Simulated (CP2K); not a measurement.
# CH3F2Si (SMILES C[Si](F)F) at GFN2-xTB

What is the vertical electron affinity of CH3F2Si at GFN2-xTB? 

The calculation is run with CP2K 2026.2.

1 further run of the same task is left out (set aside as unsound or not needed).

### Step 1. The molecule

The species is CH3F2Si (7 atoms), meant as a doublet with charge 0. SMILES: `C[Si](F)F`. The coordinates come from a PBE0-D4/def2-TZVP relaxation.

Bond lengths: C1–Si2 1.860 Å, Si2–F3 1.598 Å, Si2–F4 1.598 Å, C1–H5 1.091 Å, C1–H6 1.091 Å, C1–H7 1.094 Å. Angles: C1–Si2–F3 108.7°, C1–Si2–F4 108.7°, F3–Si2–F4 106.1°, Si2–C1–H5 110.5°, Si2–C1–H6 110.5°, Si2–C1–H7 108.7°, H5–C1–H6 109.0°, H5–C1–H7 109.0°, H6–C1–H7 109.0°.

### Step 2. The energy at GFN2-xTB

The input, run.inp:

```
&GLOBAL
  PROJECT run
  RUN_TYPE ENERGY
  PRINT_LEVEL MEDIUM
&END GLOBAL

&FORCE_EVAL
  METHOD QS
  &DFT
    MULTIPLICITY 2
    UKS T
    &QS
      METHOD XTB
      EPS_DEFAULT 1.0E-10
      &XTB
        GFN_TYPE TBLITE
        &TBLITE
          METHOD GFN2
        &END TBLITE
        CHECK_ATOMIC_CHARGES F
      &END XTB
    &END QS
    # cluster boundary conditions
    &POISSON
      PERIODIC NONE
      POISSON_SOLVER ANALYTIC
    &END POISSON
    &SCF
      SCF_GUESS ATOMIC
      EPS_SCF 1.0E-06
      MAX_SCF 150
      ADDED_MOS 8
      &DIAGONALIZATION
        ALGORITHM STANDARD
      &END DIAGONALIZATION
      &MIXING
        METHOD DIRECT_P_MIXING
        ALPHA 0.4
      &END MIXING
      &SMEAR ON
        METHOD FERMI_DIRAC
        ELECTRONIC_TEMPERATURE [K] 300
        FIXED_MAGNETIC_MOMENT 1.0
      &END SMEAR
    &END SCF
    &PRINT
      &MOMENTS
        PERIODIC F
        REFERENCE COM
        MAX_MOMENT 1
      &END MOMENTS
      &MO ON
        ENERGIES T
        OCCUPATION_NUMBERS T
        NDIGITS 6
        &EACH
          QS_SCF 0
        &END EACH
        ADD_LAST NUMERIC
      &END MO
      &HIRSHFELD OFF
      &END HIRSHFELD
    &END PRINT
  &END DFT
  &SUBSYS
    # vacuum box
    &CELL
      ABC 18.3 19.7 18.8
      PERIODIC NONE
    &END CELL
    &COORD
      C     -0.274200     0.729000    -0.218000
      Si     0.785100    -0.790400    -0.045500
      F      1.077400    -1.037600     1.505800
      F     -0.050900    -2.056800    -0.546000
      H     -0.539200     0.893800    -1.263500
      H      0.252700     1.607700     0.157300
      H     -1.189800     0.586300     0.364200
    &END COORD
    &TOPOLOGY
      &CENTER_COORDINATES
      &END CENTER_COORDINATES
    &END TOPOLOGY
  &END SUBSYS
&END FORCE_EVAL
```

Command:

```bash
$ OMP_NUM_THREADS=1 cp2k.psmp -i run.inp -o run.out
```

Log (excerpt; [...] marks lines left out):

```text
CP2K| version string:                                       CP2K version 2026.2
[...]
 GLOBAL| Method name                                                        CP2K
[...]
 GLOBAL| Run type                                                         ENERGY
[...]
                             - Atoms:                                          7
[...]
                             - Spherical basis functions:                     24
[...]
 Number of electrons:                                                         13
[...]
  *** SCF run converged in    15 steps ***
[...]
  Fermi energy:                                                -0.27064857944856
[...]
 TB_DIPOLE| Moment [Debye]          0.68951248       1.71202161      -1.22937208
 TB_DIPOLE| Derivative [a.u.]       0.00000000       0.00000000       0.00000000
[...]
 ENERGY| Total FORCE_EVAL ( QS ) energy [hartree]            -14.916511236450683
[...]
```

Wall time 1.9 s (1 thread of Intel Xeon at 2.50GHz (Skylake/Cascade Lake), shared host); peak memory 0.25 GiB.

### Step 3. The singlet anion, same level

The input, job.inp:

```
&FORCE_EVAL
 METHOD QS
 &DFT
  CHARGE -1
  &QS
   METHOD XTB
   EPS_DEFAULT 1.0E-10
   &XTB
    GFN_TYPE TBLITE
    &TBLITE
     METHOD GFN2
    &END TBLITE
    CHECK_ATOMIC_CHARGES F
   &END XTB
  &END QS
  ! cluster boundary conditions
  &POISSON
   PERIODIC NONE
   POISSON_SOLVER ANALYTIC
  &END POISSON
  &SCF
   SCF_GUESS ATOMIC
   EPS_SCF 1.0E-06
   MAX_SCF 150
   ADDED_MOS 8
   &DIAGONALIZATION
    ALGORITHM STANDARD
   &END DIAGONALIZATION
   &MIXING
    METHOD DIRECT_P_MIXING
    ALPHA 0.4
   &END MIXING
  &END SCF
  ! extra output
  &PRINT
   &MOMENTS
    PERIODIC F
    REFERENCE COM
    MAX_MOMENT 1
   &END MOMENTS
   &MO ON
    ENERGIES T
    OCCUPATION_NUMBERS T
    NDIGITS 6
    &EACH
     QS_SCF 0
    &END EACH
    ADD_LAST NUMERIC
   &END MO
   &HIRSHFELD OFF
   &END HIRSHFELD
  &END PRINT
 &END DFT
 ! atoms, cell and kinds
 &SUBSYS
  ! box in angstrom
  &CELL
   ABC 18.3 19.7 18.8
   PERIODIC NONE
  &END CELL
  &COORD
   C     -0.274200     0.729000    -0.218000
   Si     0.785100    -0.790400    -0.045500
   F      1.077400    -1.037600     1.505800
   F     -0.050900    -2.056800    -0.546000
   H     -0.539200     0.893800    -1.263500
   H      0.252700     1.607700     0.157300
   H     -1.189800     0.586300     0.364200
  &END COORD
  &TOPOLOGY
   &CENTER_COORDINATES
   &END CENTER_COORDINATES
  &END TOPOLOGY
 &END SUBSYS
&END FORCE_EVAL

&GLOBAL
 PROJECT job
 RUN_TYPE ENERGY
 PRINT_LEVEL MEDIUM
&END GLOBAL
```

Command:

```bash
$ OMP_NUM_THREADS=1 cp2k.psmp -i job.inp -o job.out
```

Log (excerpt; [...] marks lines left out):

```text
CP2K| version string:                                       CP2K version 2026.2
[...]
 GLOBAL| Method name                                                        CP2K
[...]
 GLOBAL| Run type                                                         ENERGY
[...]
                             - Atoms:                                          7
[...]
                             - Spherical basis functions:                     24
[...]
 Number of electrons:                                                         26
[...]
  *** SCF run converged in    12 steps ***
[...]
  Fermi energy:                                                 0.09367501042406
[...]
 TB_DIPOLE| Moment [Debye]          1.84987252      -0.86495387      -0.58686944
 TB_DIPOLE| Derivative [a.u.]       0.00000000       0.00000000       0.00000000
[...]
 ENERGY| Total FORCE_EVAL ( QS ) energy [hartree]            -15.096372490141421
[...]
```

Run time: 1.7 s. Hardware: 1 thread of Intel Xeon at 2.50GHz (Skylake/Cascade Lake), shared host; peak memory 0.25 GiB.

### Step 4. What came out

At GFN2-xTB:

| quantity | value |
| --- | --- |
| doublet CH3F2Si: total energy | -14.91651 Eh |
| doublet CH3F2Si: dipole moment (from atomic charges alone) | 2.22 D |
| doublet CH3F2Si: HOMO energy (highest over α and β) | -8.93 eV |
| doublet CH3F2Si: LUMO energy (lowest over α and β) | -8.39 eV |
| doublet CH3F2Si: dispersion energy | -7.78 kJ/mol |
| singlet anion: total energy | -15.09637 Eh |
| singlet anion: HOMO energy | -1.43 eV |
| singlet anion: LUMO energy | 3.45 eV |
| singlet anion: HOMO–LUMO gap | 4.87 eV |
| singlet anion: dispersion energy | -10.25 kJ/mol |
| vertical electron affinity (to the singlet anion) | 4.894 eV |

**Reading.** At fixed nuclei the extra electron is bound by 4.89 eV (113 kcal/mol). A minimal valence basis can't be trusted even for the sign of an electron affinity. xTB total energies overstate such differences by several eV unless an empirical shift is taken off; none is applied here. The dipole (doublet CH3F2Si) comes from point charges on the atoms alone, without atomic dipoles, so it is partial.
